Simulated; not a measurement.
**Sn3H2: a trial structure relaxed**

Where does Sn3H2 go from the start given, A-type sesquioxide type (P-3m1, No. 164)?

Computed with an electronic-structure code (DFT PBE, scalar-relativistic, plane waves, PAW, unless a step's input says otherwise).

## (1) The structure to begin with

The structure is trigonal, space group P-3m1 (No. 164). Conventional cell: a = 4.017 Å, b = 4.017 Å, c = 6.249 Å, α = 90.00°, β = 90.00°, γ = 120.00°. Sn (site symmetry -3m) has 6 H at 2.78 Å as nearest neighbours. Sn (site symmetry 3m) is surrounded by 4 H at 2.42 to 2.50 Å. H (site symmetry 3m) has 7 Sn at 2.42 to 2.78 Å as nearest neighbours.

Coordinates:

```cif
data_structure
_symmetry_space_group_name_H-M 'P-3m1'
_symmetry_Int_Tables_number 164
_cell_length_a 4.0167
_cell_length_b 4.0167
_cell_length_c 6.2493
_cell_angle_alpha 90.000
_cell_angle_beta 90.000
_cell_angle_gamma 120.000
_cell_volume 87.32
loop_
_atom_site_label
_atom_site_type_symbol
_atom_site_symmetry_multiplicity
_atom_site_Wyckoff_symbol
_atom_site_fract_x
_atom_site_fract_y
_atom_site_fract_z
_atom_site_occupancy
Sn1 Sn 1 a 0.00000 0.00000 0.00000 1
Sn2 Sn 2 d 0.33333 0.66667 0.64500 1
H1 H 2 d 0.33333 0.66667 0.24500 1
```

## (2) Quick check of gap, pressure and forces

input.yaml reads:

```yaml
crystal:
  lattice:
    - [4.0166760158, 0.0, 0.0]
    - [-2.0083380079, 3.4785434685, 0.0]
    - [0.0, 0.0, 6.2492954256]
  atoms:
    - { symbol: Sn, position: [0.0, 0.0, 0.0] }
    - { symbol: Sn, position: [0.3333333333, 0.6666666667, 0.645] }
    - { symbol: Sn, position: [0.6666666667, 0.3333333333, 0.355] }
    - { symbol: H, position: [0.3333333333, 0.6666666667, 0.245] }
    - { symbol: H, position: [0.6666666667, 0.3333333333, 0.755] }
basis:
  ecutwfc: 420
kpoints:
  mp_grid: { grid: [6, 6, 4] }
hamiltonian:
  xc: pbe
scf:
  occupations: { method: gaussian, width: 0.1 }
  lower_state_search: "off"
output:
  forces: true
  stress: true
  eigenvalues: true
```

Command:

```sh
$ dft run input.yaml --threads 1 --pin off --max-ram 2560MiB --backend cpu --events-out ev --progress --plain --runs-dir out
```

The program printed, cut to the lines that bear on the results:

```text
[...]
SCF converged after 7 iterations
Free energy (F): -18101.519854 eV
[...]
E sigma→0 (E₀):  -18101.513708 eV
Entropy (-TS):   -0.012294 eV (-2.459 meV/atom)
Fermi energy:    10.369393 eV
[...]
--- Forces (eV/Å), atoms counted from 1 ---
  atom   1  Sn     0.00000000     0.00000000     0.00000000
  atom   2  Sn     0.00000000    -0.00000000     1.08354566
  atom   3  Sn    -0.00000000     0.00000000    -1.08354566
  atom   4  H     -0.00000000     0.00000000    -0.35102913
  atom   5  H      0.00000000    -0.00000000     0.35102913
[...]
--- Stress (GPa, compression-positive) ---
        3.245055      -0.000000       0.000000
       -0.000000       3.245055      -0.000000
        0.000000       0.000000       7.179229
  P = ⅓ Tr σ = 4.5564 GPa (45.564 kbar)
--- Band table (eV; the first three rows and the last of 24) ---
[...]
```

Run time: 1.7 s. Hardware: 1 thread of Intel Xeon 6975P-C (Granite Rapids), shared host; peak memory 0.37 GiB.

The probe gives pressure 4.6 GPa, largest force 1.08 eV/Å, gap on this mesh none (metal). Stress or forces are large, so a loose relaxation on a coarse mesh comes first.

(Part 1 of 3 ends here.)
